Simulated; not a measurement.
# Ta3Ru2: what a guessed cell relaxes into

Aim: relax a trial structure of Ta3Ru2 and see where it ends, then test the end with a random kick.

Program: an electronic-structure code. Level of theory: DFT PBE, scalar-relativistic, plane waves, PAW. These are calculated values, not measurements.

## 1. The structure to begin with

Symmetry: P4mm, No. 99, tetragonal system. Conventional cell: a = 4.152 Å, b = 4.152 Å, c = 5.450 Å, α = 90.00°, β = 90.00°, γ = 90.00°. Ta (site symmetry 4mm) is surrounded by 4 Ru at 2.50 Å and 4 Ta at 2.74 Å. Ta (site symmetry 2mm) has 1 Ru at 2.27 Å as nearest neighbours. Around Ru (site symmetry 2mm) lie 3 Ta at 2.27 to 2.50 Å.

Coordinates:

```
CELL_PARAMETERS angstrom
4.15210 0.00000 0.00000
0.00000 4.15210 0.00000
0.00000 0.00000 5.45015
ATOMIC_POSITIONS crystal
Ta 0.50000 0.50000 0.04929
Ta 0.50000 0.00000 0.72121
Ta 0.00000 0.50000 0.72121
Ru 0.50000 0.00000 0.30394
Ru 0.00000 0.50000 0.30394
```

The cell is invented: random cell by space group and Wyckoff sites (P4mm, No. 99). Its size is a rough estimate.

## 2. The guess as it stands, on a coarse mesh

input.yaml

```yaml
crystal:
  lattice:
    - [4.15209911, 0.0, 0.0]
    - [0.0, 4.15209911, 0.0]
    - [0.0, 0.0, 5.45015144]
  atoms:
    - { symbol: Ta, position: [0.5, 0.5, 0.04929343] }
    - { symbol: Ta, position: [0.5, 0.0, 0.72121415] }
    - { symbol: Ta, position: [0.0, 0.5, 0.72121415] }
    - { symbol: Ru, position: [0.5, 0.0, 0.30393608] }
    - { symbol: Ru, position: [0.0, 0.5, 0.30393608] }
basis:
  ecutwfc: 420
kpoints:
  mp_grid: { grid: [4, 4, 4] }
hamiltonian:
  xc: pbe
scf:
  occupations: { method: gaussian, width: 0.1 }
  lower_state_search: "off"
output:
  forces: true
  stress: true
  eigenvalues: true
```

Run with:

```sh
dft run input.yaml --threads 1 --pin off --max-ram 2560MiB --backend cpu --events-out ev --progress --plain --runs-dir out
```

What it wrote, shortened:

```text
Warning: RAYON_NUM_THREADS=1 ignored (pool sized by the plan → 1); use --threads N
[...]
Pseudopotentials: kind: paw
Pseudopotential: Ta, paw, valence charge 13, recommended cutoff 420 eV (normal), Ta.paw
Pseudopotential: Ru, paw, valence charge 16, recommended cutoff 420 eV (normal), Ru.paw
Functional definition: PBE
[...]
Crystal: 5 atoms, lattice volume = 93.960 Å³
Basis set: ecut = 420 eV, 1827 PW (Γ), exchange–correlation on 60×60×80 points (8 copies of the dense FFT grid, shifted against one another)
Bands: 43, of which v1, the nominal top of the filled ones, is band 36 counted from 1 (35 counted from 0)
Symmetry: 8 space group operations
Space group: P4mm (ITA 99), of the structure as read, at distance tolerance 4.5e-5 Å
[...]
SCF converged after 7 iterations
Free energy (F): -41549.468353 eV
[...]
E sigma→0 (E₀):  -41549.450765 eV
Entropy (-TS):   -0.035176 eV (-7.035 meV/atom)
Fermi energy:    17.064398 eV
[...]
--- Forces (eV/Å), atoms counted from 1 ---
  atom   1  Ta    -0.00000000     0.00000000     0.98216579
  atom   2  Ta     0.00000000     0.00000000     0.59384882
  atom   3  Ta    -0.00000000     0.00000000     0.59384882
  atom   4  Ru     0.00000000     0.00000000    -1.08491981
  atom   5  Ru    -0.00000000     0.00000000    -1.08491981
[...]
--- Stress (GPa, compression-positive) ---
        6.092837       0.000000       0.000000
        0.000000       6.092837       0.000000
        0.000000       0.000000      22.382347
  P = ⅓ Tr σ = 11.5227 GPa (115.227 kbar)
--- Band table (eV; the first three rows and the last of 18) ---
[...]
```

Wall time 5 s (1 thread of Arm Neoverse V2, shared host); peak memory 0.33 GiB.

Read-out: pressure 11.5 GPa, largest force 1.08 eV/Å, gap on this mesh none (metal). A guess like this is first relaxed loosely on the coarse mesh.

## 3. A loose first relaxation

Edit input.yaml of step 2 so:

```diff
@@ -24 +24,6 @@
   eigenvalues: true
+relax:
+  adjacent_minimum: "off"
+  f_tol: 0.04
+  max_steps: 70
+  cell: { stress_tol: 0.4 }
```

Run with:

```sh
dft run input.yaml --threads 1 --pin off --max-ram 2560MiB --backend cpu --events-out ev --progress --plain --runs-dir out
```

What it wrote:

```text
Warning: RAYON_NUM_THREADS=1 ignored (pool sized by the plan → 1); use --threads N
Engine: dft, aarch64-unknown-linux-gnu
[... 4 set-up lines as earlier in the session ...]
  parameter kappa = 0.804
  parameter beta = 0.06672455060314922
  exchange = pbe_x(kappa = kappa, mu = beta*pi^2/3)
  correlation = pbe_c(beta = beta)
Crystal: 5 atoms, lattice volume = 93.960 Å³
Basis set: ecut = 420 eV, 1827 PW (Γ), exchange–correlation on 60×60×80 points (8 copies of the dense FFT grid, shifted against one another)
Bands: 43, of which v1, the nominal top of the filled ones, is band 36 counted from 1 (35 counted from 0)
[... 2 set-up lines as earlier in the session ...]
k-points: 18 of 64 (time reversal used)
Non-local potential: Ta, projectors of the file, l = 0: 3, l = 1: 2, l = 2: 2, l = 3: 1
Non-local potential: Ru, projectors of the file, l = 0: 3, l = 1: 2, l = 2: 2, l = 3: 1
PAW form: soft (Blöchl's): semilocal exchange-correlation on the pseudo side does not see the compensation charge
PAW one-centre angular grid: Ta, 590 points (default); XC on 64 Gauss nodes
PAW one-centre angular grid: Ru, 590 points (default); XC on 64 Gauss nodes
Initial density: superposition of atomic densities (neutral atoms: chi_scale 0, normalization atom), corrected by the library's trained network
Initial wavefunctions: pseudopotential atomic-orbital guess
Functional: x = pbe(κ = 0.804, μ = 0.2195149727645171), c = pbe(β = 0.06672455060314922)
SCF iter   1: F=—  HF=-41549.479560 eV  |F-HF|=—  |Δ(HF+E_count)|=         —  Δρ=9.14e-3  dr2=9.61e-2  ethr=1.77e-3  ⟨swp⟩=4.9  Hψ=2678  notcnv=0
preconditioner: auto → Kerker (q_TF=auto, 2.604 Å⁻¹)  [metal: Δε(μ)=0.016 eV  Ē_g=4.304 eV  σ=0.100 eV  W_gap=0.09  n_scr=28 (ndim 8)  ℏωp=21.3 eV  f_vac=0.001  D(μ)=7.01/eV (n_scr^D=82)]
SCF iter   2: F=—  HF=-41549.472269 eV  |F-HF|=—  |Δ(HF+E_count)|=   7.29e-3  Δρ=5.01e-3  dr2=2.79e-2  ethr=1.35e-4  ⟨swp⟩=1.2  Hψ=921  notcnv=0
SCF iter   3: F=—  HF=-41549.468439 eV  |F-HF|=—  |Δ(HF+E_count)|=   3.83e-3  Δρ=8.45e-4  dr2=1.17e-3  ethr=3.92e-5  ⟨swp⟩=2.1  Hψ=932  notcnv=0
SCF iter   4: F=—  HF=-41549.468322 eV  |F-HF|=—  |Δ(HF+E_count)|=   1.16e-4  Δρ=2.72e-4  dr2=1.11e-4  ethr=1.65e-6  ⟨swp⟩=2.2  Hψ=900  notcnv=0
SCF iter   5: F=—  HF=-41549.468313 eV  |F-HF|=—  |Δ(HF+E_count)|=   9.36e-6  Δρ=7.03e-5  dr2=7.26e-6  ethr=1.56e-7  ⟨swp⟩=2.2  Hψ=1014  notcnv=0
SCF iter   6: F=—  HF=-41549.468353 eV  |F-HF|=—  |Δ(HF+E_count)|=   4.04e-5  Δρ=1.78e-5  dr2=3.85e-7  ethr=1.02e-8  ⟨swp⟩=2.0  Hψ=1220  notcnv=0
SCF iter   7: F=-41549.468353 eV  HF=-41549.468353 eV  |F-HF|=5.09e-10  |Δ(HF+E_count)|=   4.35e-8  Δρ=5.30e-6  dr2=3.02e-8  ethr=1.41e-10  ⟨swp⟩=9.5  Hψ=3336  notcnv=0
SCF 1 converged in 7 iterations: F = -41549.468353 eV  dr2 = 3.02e-8
relax step   1: F+E_penalty+E_count = -41549.46835342 eV  Δ(F+E_penalty+E_count) = +0.000e0 eV  max|allowed force component| = 1.085e0 eV/Å  Δτ_max = 0.0000 Å  P = +11.523 GPa  Ω = 93.960 Å³  (7 SCF iters, dr2 threshold 1.00e-7 eV, accepted)
Crystal: 5 atoms, lattice volume = 101.788 Å³
Basis set: ecut = 420 eV, 1975 PW (Γ), exchange–correlation on 60×60×80 points (8 copies of the dense FFT grid, shifted against one another)
Initial density: handed on by an earlier stage of this run
Initial wavefunctions: those handed on with the density
SCF iter   1: F=—  HF=-41550.185011 eV  |F-HF|=—  |Δ(HF+E_count)|=         —  Δρ=3.48e-2  dr2=4.58e0  ethr=3.10e-3  ⟨swp⟩=8.6  Hψ=3218  notcnv=0
preconditioner: auto → Kerker (q_TF=auto, 2.569 Å⁻¹)  [metal: Δε(μ)=0.024 eV  Ē_g=4.139 eV  σ=0.100 eV  W_gap=0.14  n_scr=28 (ndim 8)  ℏωp=20.5 eV  f_vac=0.001  D(μ)=7.79/eV (n_scr^D=98)]
SCF iter   2: F=—  HF=-41549.898308 eV  |F-HF|=—  |Δ(HF+E_count)|=   2.87e-1  Δρ=1.47e-2  dr2=1.02e0  ethr=3.10e-3  ⟨swp⟩=1.0  Hψ=918  notcnv=0  defer=1
SCF iter   3: F=—  HF=-41549.803351 eV  |F-HF|=—  |Δ(HF+E_count)|=   9.50e-2  Δρ=2.53e-3  dr2=2.67e-2  ethr=1.43e-3  ⟨swp⟩=2.1  Hψ=843  notcnv=0  defer=28
SCF iter   4: F=—  HF=-41549.798525 eV  |F-HF|=—  |Δ(HF+E_count)|=   4.83e-3  Δρ=6.57e-4  dr2=1.05e-3  ethr=3.76e-5  ⟨swp⟩=2.3  Hψ=1031  notcnv=0  defer=31
SCF iter   5: F=—  HF=-41549.798392 eV  |F-HF|=—  |Δ(HF+E_count)|=   1.33e-4  Δρ=2.44e-4  dr2=1.01e-4  ethr=1.48e-6  ⟨swp⟩=2.0  Hψ=1050  notcnv=0  defer=31
SCF iter   6: F=—  HF=-41549.798469 eV  |F-HF|=—  |Δ(HF+E_count)|=   7.68e-5  Δρ=6.05e-5  dr2=5.43e-6  ethr=1.43e-7  ⟨swp⟩=2.0  Hψ=1305  notcnv=0  defer=32
SCF iter   7: F=—  HF=-41549.798469 eV  |F-HF|=—  |Δ(HF+E_count)|=   4.94e-7  Δρ=1.77e-5  dr2=5.48e-7  ethr=7.04e-10  ⟨swp⟩=10.8  Hψ=3525  notcnv=0
SCF iter   8: F=-41549.798469 eV  HF=-41549.798469 eV  |F-HF|=8.22e-9  |Δ(HF+E_count)|=   3.51e-8  Δρ=4.92e-6  dr2=4.09e-8  ethr=7.04e-10  ⟨swp⟩=4.0  Hψ=2402  notcnv=0
SCF 2 converged in 8 iterations: F = -41549.798469 eV  dr2 = 4.09e-8
relax step   2: F+E_penalty+E_count = -41549.79846945 eV  Δ(F+E_penalty+E_count) = -3.301e-1 eV  max|allowed force component| = 4.237e-1 eV/Å  Δτ_max = 0.0782 Å  P = -2.433 GPa  Ω = 101.788 Å³  energy of the carried Pulay correction = -2.785e-3 eV  (8 SCF iters, dr2 threshold 5.00e-7 eV, accepted)
Crystal: 5 atoms, lattice volume = 99.587 Å³
Basis set: ecut = 420 eV, 1923 PW (Γ), exchange–correlation on 60×60×80 points (8 copies of the dense FFT grid, shifted against one another)
iter 1 solved again at ethr=8.42e-4 eV; its pass at ethr=3.10e-3 eV (dr2=5.98e-1 eV) is discarded
SCF iter   1: F=—  HF=-41549.981910 eV  |F-HF|=—  |Δ(HF+E_count)|=         —  Δρ=1.45e-2  dr2=5.97e-1  ethr=8.42e-4  ⟨swp⟩=1.0  Hψ=3982  notcnv=0
preconditioner: auto → Kerker (q_TF=auto, 2.579 Å⁻¹)  [metal: Δε(μ)=0.044 eV  Ē_g=3.977 eV  σ=0.100 eV  W_gap=0.24  n_scr=28 (ndim 8)  ℏωp=20.7 eV  f_vac=0.000  D(μ)=4.57/eV (n_scr^D=36)]
SCF iter   2: F=—  HF=-41549.947524 eV  |F-HF|=—  |Δ(HF+E_count)|=   3.44e-2  Δρ=6.08e-3  dr2=1.30e-1  ethr=8.41e-4  ⟨swp⟩=1.0  Hψ=774  notcnv=0
SCF iter   3: F=—  HF=-41549.936409 eV  |F-HF|=—  |Δ(HF+E_count)|=   1.11e-2  Δρ=1.20e-3  dr2=4.62e-3  ethr=1.82e-4  ⟨swp⟩=1.1  Hψ=780  notcnv=0
SCF iter   4: F=—  HF=-41549.935899 eV  |F-HF|=—  |Δ(HF+E_count)|=   5.10e-4  Δρ=2.71e-4  dr2=1.08e-4  ethr=6.50e-6  ⟨swp⟩=1.8  Hψ=916  notcnv=0
SCF iter   5: F=—  HF=-41549.935887 eV  |F-HF|=—  |Δ(HF+E_count)|=   1.18e-5  Δρ=8.45e-5  dr2=9.38e-6  ethr=1.53e-7  ⟨swp⟩=2.0  Hψ=1328  notcnv=0
SCF iter   6: F=—  HF=-41549.935886 eV  |F-HF|=—  |Δ(HF+E_count)|=   1.12e-6  Δρ=2.71e-5  dr2=1.30e-6  ethr=1.32e-8  ⟨swp⟩=2.0  Hψ=1145  notcnv=0
SCF iter   7: F=-41549.935886 eV  HF=-41549.935886 eV  |F-HF|=4.68e-8  |Δ(HF+E_count)|=   8.67e-8  Δρ=8.66e-6  dr2=1.14e-7  ethr=7.04e-10  ⟨swp⟩=6.1  Hψ=2863  notcnv=0
SCF 3 converged in 7 iterations: F = -41549.935886 eV  dr2 = 1.14e-7
relax step   3: F+E_penalty+E_count = -41549.93588614 eV  Δ(F+E_penalty+E_count) = -1.374e-1 eV  max|allowed force component| = 2.954e-1 eV/Å  Δτ_max = 0.0204 Å  P = -0.621 GPa  Ω = 99.587 Å³  energy of the carried Pulay correction = -2.025e-3 eV  (7 SCF iters, dr2 threshold 5.00e-7 eV, accepted)
[... from here on, the SCF cycles and remarks between the steps are left out ...]
relax step   4: F+E_penalty+E_count = -41550.02064332 eV  Δ(F+E_penalty+E_count) = -8.476e-2 eV  max|allowed force component| = 6.556e-2 eV/Å  Δτ_max = 0.0332 Å  P = +0.985 GPa  Ω = 97.097 Å³  energy of the carried Pulay correction = -1.143e-3 eV  (7 SCF iters, dr2 threshold 5.00e-7 eV, accepted)
relax step   5: F+E_penalty+E_count = -41550.04232840 eV  Δ(F+E_penalty+E_count) = -2.169e-2 eV  max|allowed force component| = 1.064e-1 eV/Å  Δτ_max = 0.0202 Å  P = +0.468 GPa  Ω = 96.710 Å³  energy of the carried Pulay correction = -1.004e-3 eV  (7 SCF iters, dr2 threshold 5.00e-7 eV, accepted)
relax step   6: F+E_penalty+E_count = -41550.03704046 eV  Δ(F+E_penalty+E_count) = +5.288e-3 eV  max|allowed force component| = 1.836e-1 eV/Å  Δτ_max = 0.0138 Å  P = +0.049 GPa  Ω = 96.080 Å³  energy of the carried Pulay correction = -7.769e-4 eV  (7 SCF iters, dr2 threshold 5.00e-7 eV, rejected (line search))
relax step   7: F+E_penalty+E_count = -41550.04724095 eV  Δ(F+E_penalty+E_count) = -4.913e-3 eV  max|allowed force component| = 2.168e-2 eV/Å  Δτ_max = 0.0026 Å  P = -0.192 GPa  Ω = 96.765 Å³  energy of the carried Pulay correction = -1.024e-3 eV  (8 SCF iters, accepted)
relax step   8: F+E_penalty+E_count = -41550.06237866 eV  Δ(F+E_penalty+E_count) = -1.514e-2 eV  max|allowed force component| = 2.342e-2 eV/Å  Δτ_max = 0.0000 Å  P = +0.059 GPa  Ω = 96.765 Å³  stress off target by 6.71e-1 GPa  SCF on the basis re-selected at this cell (its energy is not comparable with the rows above)  (6 SCF iters)
relax step   9: F+E_penalty+E_count = -41550.06435197 eV  Δ(F+E_penalty+E_count) = -1.973e-3 eV  max|allowed force component| = 8.425e-2 eV/Å  Δτ_max = 0.0101 Å  P = +0.500 GPa  Ω = 96.258 Å³  energy of the carried Pulay correction = +1.483e-4 eV  (6 SCF iters, dr2 threshold 5.00e-7 eV, accepted)
relax step  10: F+E_penalty+E_count = -41550.06560646 eV  Δ(F+E_penalty+E_count) = -1.254e-3 eV  max|allowed force component| = 1.731e-3 eV/Å  Δτ_max = 0.0037 Å  P = -0.167 GPa  Ω = 96.715 Å³  energy of the carried Pulay correction = +4.816e-6 eV  (6 SCF iters, dr2 threshold 5.00e-7 eV, accepted)
iter 1 solved again at ethr=1.96e-7 eV; its pass at ethr=3.10e-3 eV (dr2=1.39e-4 eV) is discarded
SCF iter   1: F=—  HF=-41550.065655 eV  |F-HF|=—  |Δ(HF+E_count)|=         —  Δρ=9.68e-5  dr2=2.66e-7  ethr=1.96e-7  ⟨swp⟩=4.0  Hψ=4845  notcnv=0
preconditioner: auto → Kerker (q_TF=auto, 2.591 Å⁻¹)  [metal: Δε(μ)=0.005 eV  Ē_g=4.041 eV  σ=0.100 eV  W_gap=0.03  n_scr=36 (ndim 8)  ℏωp=21.0 eV  f_vac=0.000  D(μ)=5.07/eV (n_scr^D=46)]
SCF iter   2: F=—  HF=-41550.065653 eV  |F-HF|=—  |Δ(HF+E_count)|=   2.55e-6  Δρ=4.90e-5  dr2=6.57e-8  ethr=3.75e-10  ⟨swp⟩=2.4  Hψ=1284  notcnv=0
iter 3 did not close the SCF: its close was put off for the readings that it lacked (scf_convergence_deferred on its scf_iter line)
SCF iter   3: F=-41550.065661 eV  HF=-41550.065661 eV  |F-HF|=1.02e-8  |Δ(HF+E_count)|=   8.59e-6  Δρ=2.04e-6  dr2=1.20e-9  ethr=9.25e-11  ⟨swp⟩=1.9  Hψ=994  notcnv=0
iter 4 did not close the SCF: its close was put off for the readings that it lacked (scf_convergence_deferred on its scf_iter line)
SCF iter   4: F=-41550.065661 eV  HF=-41550.065661 eV  |F-HF|=2.18e-11  |Δ(HF+E_count)|=   1.04e-8  Δρ=4.00e-7  dr2=2.37e-10  ethr=1.69e-12  ⟨swp⟩=2.2  Hψ=1190  notcnv=0
iter 5 did not close the SCF: its close was put off for the readings that it lacked (scf_convergence_deferred on its scf_iter line)
SCF iter   5: F=-41550.065661 eV  HF=-41550.065661 eV  |F-HF|=7.28e-12  |Δ(HF+E_count)|=  5.82e-11  Δρ=1.10e-7  dr2=1.84e-11  ethr=1.00e-12  ⟨swp⟩=1.1  Hψ=775  notcnv=0
SCF iter   6: F=-41550.065661 eV  HF=-41550.065661 eV  |F-HF|=0.00e0  |Δ(HF+E_count)|=  7.28e-12  Δρ=2.50e-8  dr2=7.93e-13  ethr=1.00e-12  ⟨swp⟩=2.1  Hψ=1987  notcnv=0
SCF 11 converged in 6 iterations: F = -41550.065661 eV  dr2 = 7.93e-13
relax step  11: F+E_penalty+E_count = -41550.06566146 eV  Δ(F+E_penalty+E_count) = -5.501e-5 eV  max|allowed force component| = 1.829e-3 eV/Å  Δτ_max = 0.0000 Å  P = -0.167 GPa  Ω = 96.715 Å³  stress off target by 1.82e-1 GPa  SCF on the basis re-selected at this cell (its energy is not comparable with the rows above)  (6 SCF iters)
basis re-selected at this cell: Δ(F+E_penalty+E_count) = -5.501e-5 eV, ΔP = +0.000 GPa vs the last step (what re-selecting the basis moved, of the pressure what is left beyond the Pulay correction that the steps carried, after the strain that the cell walked since its last selection, with what the two solves' SCF thresholds leave and, on support functions, any second-order correction that the steps lacked; it is no measure of the basis error at this ecutwfc). This SCF's stress stands 1.82e-1 GPa from its target on what of the cell is left free (relax.cell.stress_tol is 4.00e-1 GPa) and its largest allowed force component is 1.83e-3 eV/Å (relax.f_tol is 4.00e-2 eV/Å): within both
SCF converged after 6 iterations
Free energy (F): -41550.065661 eV
Harris-Foulkes:  -41550.065661 eV  (|F-HF|=0.00e0)
Internal energy: -41550.040310 eV  (E = F + TS)
E sigma→0 (E₀):  -41550.052986 eV
Entropy (-TS):   -0.025352 eV (-5.070 meV/atom)
Fermi energy:    16.431712 eV
--- Per-component energies (eV) ---
  E_band       = -719.957991
  E_kinetic    = 2124.812720
  E_local      = -5861.672198  (includes V_loc(G=0)·N_el)
  E_nonlocal   = 737.423227
  E_hartree    = 2074.619242
  E_xc         = -1032.053685
  E_vxc        = -1084.629489  (∫ρ·V_xc dr)
  E_paw        = -32113.424737  (= ΣΔE_a)
  E_vpaw       = -785.130913  (= ΣTr[D̂ρ^β])
  E_aug_tail   = 0.000164  (compensation charges beyond the density's cutoff)
  E_ewald      = -7479.745044
  E_smearing   = -0.025352  (= −TS)
  E_closure    = 0.000000  (closes the sum)
  Σ components = -41550.065661   (vs F -41550.065661, Δ=0.00e0)
--- Forces (eV/Å), atoms counted from 1 ---
  atom   1  Ta     0.00000000     0.00000000     0.00182899
  atom   2  Ta    -0.00000000     0.00000000    -0.00028330
  atom   3  Ta     0.00000000    -0.00000000    -0.00028330
  atom   4  Ru    -0.00000000     0.00000000    -0.00063120
  atom   5  Ru     0.00000000    -0.00000000    -0.00063120
  max |Σ_I F_I| component: 2.23e-8 eV/Å
--- Stress (GPa, compression-positive) ---
       -0.181971       0.000000      -0.000000
        0.000000      -0.181971      -0.000000
       -0.000000      -0.000000      -0.138122
  P = ⅓ Tr σ = -0.1674 GPa (-1.674 kbar)
--- Band table (eV; the first three rows and the last of 18) ---
  k-point 0: bands = ["-55.8058", "-55.7209", "-51.2769", "-51.0211", "-50.8684", "-26.0166", "-26.0166", "-25.8732", "-25.7765", "-25.5894", "-25.5894", "-18.0244", "-18.0244", "-17.9430", "-17.7841", "-17.7841", "-17.4464", "-17.3903", "-17.0251", "-17.0251", "9.3177", "11.5638", "12.4816", "12.5535", "12.6031", "13.1536", "13.2764", "13.2764", "13.5568", "14.2379", "14.7366", "14.7366", "15.3536", "16.2177", "16.2177", "17.1357", "18.2734", "18.4016", "18.6741", "18.7458", "19.8581", "19.8581", "20.0891"]
  k-point 1: bands = ["-55.8058", "-55.7209", "-51.2772", "-51.0208", "-50.8684", "-26.0166", "-26.0166", "-25.8735", "-25.7763", "-25.5894", "-25.5894", "-18.0276", "-18.0276", "-17.9207", "-17.7811", "-17.7811", "-17.4700", "-17.3913", "-17.0247", "-17.0247", "9.6201", "11.5602", "11.9956", "12.5834", "12.7866", "13.0307", "13.0307", "13.4602", "13.5155", "14.1730", "14.9268", "15.2478", "15.2478", "16.3012", "16.3012", "16.6662", "17.6063", "18.7441", "18.7443", "18.7458", "18.9897", "18.9897", "20.6373"]
  k-point 2: bands = ["-55.8058", "-55.7209", "-51.2775", "-51.0205", "-50.8684", "-26.0166", "-26.0166", "-25.8737", "-25.7760", "-25.5894", "-25.5894", "-18.0308", "-18.0308", "-17.8959", "-17.7782", "-17.7782", "-17.4961", "-17.3923", "-17.0244", "-17.0244", "10.1853", "10.9028", "12.1824", "12.6154", "12.6682", "12.8558", "12.8558", "13.4788", "14.1071", "14.1212", "14.4549", "15.6956", "15.7705", "15.7705", "16.4298", "16.4298", "17.4627", "18.2225", "18.2225", "18.7458", "18.8141", "19.1305", "20.4610"]
  k-point 17: bands = ["-55.7622", "-55.7622", "-51.2764", "-50.9449", "-50.9449", "-26.1484", "-25.9407", "-25.8313", "-25.8313", "-25.6583", "-25.4852", "-18.2227", "-18.1274", "-17.9325", "-17.9325", "-17.6285", "-17.4260", "-17.4260", "-16.9408", "-16.9207", "12.4378", "12.4378", "12.5135", "12.5957", "13.2780", "13.5990", "13.7953", "13.7953", "14.6340", "14.6340", "15.3104", "15.4062", "15.4062", "16.5898", "16.7029", "16.7029", "17.3506", "17.8308", "17.9741", "18.5203", "18.5203", "18.7907", "19.3568"]
--- Relaxed structure (9 steps of the walk, 8 accepted, 2 SCFs on fresh bases) ---
  F+E_penalty+E_count = -41550.06566146 eV   max|allowed force component| = 1.829e-3 eV/Å   (the final SCF, on the basis selected at the relaxed cell)
  cell:  # Å, volume = 96.7155 Å³
    - [3.905605761686996, -1.7589771569196267e-34, -5.540778044296824e-33]
    - [-3.5179543138392534e-34, 3.905605761686996, 0.0]
    - [-7.272966910668161e-33, 0.0, 6.340436017062503]
  atoms:
    - { symbol: Ta, position: [0.5, 0.5, 0.05399264667679774] }
    - { symbol: Ta, position: [0.5, 5.916369787271977e-68, 0.7054403629774475] }
    - { symbol: Ta, position: [-1.1799054324681162e-33, 0.5, 0.7054403629774475] }
    - { symbol: Ru, position: [0.5, 2.6616291676802913e-68, 0.31736025868415374] }
    - { symbol: Ru, position: [3.580302725056815e-33, 0.5, 0.31736025868415374] }
```

It took 70 s on 1 thread of Arm Neoverse V2, shared host; peak memory 0.35 GiB.

Step by step:

| step | E - E(step 1) (eV/cell) | largest force component (eV/Å) | pressure (GPa) | volume (Å³) |
| --- | --- | --- | --- | --- |
| 1 | 0.0000 | 1.0849 | 11.52 | 93.96 |
| 2 | -0.3301 | 0.4237 | -2.43 | 101.79 |
| 3 | -0.4675 | 0.2954 | -0.62 | 99.59 |
| 4 | -0.5523 | 0.0656 | 0.99 | 97.10 |
| 5 | -0.5740 | 0.1064 | 0.47 | 96.71 |
| 6 | -0.5687 | 0.1836 | 0.05 | 96.08 |
| 7 | -0.5789 | 0.0217 | -0.19 | 96.76 |
| 8 | -0.5940 | 0.0234 | 0.06 | 96.76 |
| 9 | -0.5960 | 0.0842 | 0.50 | 96.26 |
| 10 | -0.5973 | 0.0017 | -0.17 | 96.72 |
| 11 | -0.5973 | 0.0018 | -0.17 | 96.72 |

Step 1 is the start. Steps 8, 11 each repeat the geometry before them on a plane-wave basis chosen anew, so the energy can jump there without any move. Step 6 was tried and not accepted.

|  | before | after | change |
| --- | --- | --- | --- |
| a (Å) | 4.152 | 3.906 | -5.9 % |
| b (Å) | 4.152 | 3.906 | -5.9 % |
| c (Å) | 5.450 | 6.340 | +16.3 % |
| volume (Å³/atom) | 18.79 | 19.34 | +2.9 % |
| shortest distance (Å) | 2.274 | 2.461 | +8.2 % |
| space group (0.01 Å) | P4mm | P4mm | same |

The run keeps the 8 symmetry operations of the start, so it could not have lowered the symmetry.

[end of part 1 of 4]
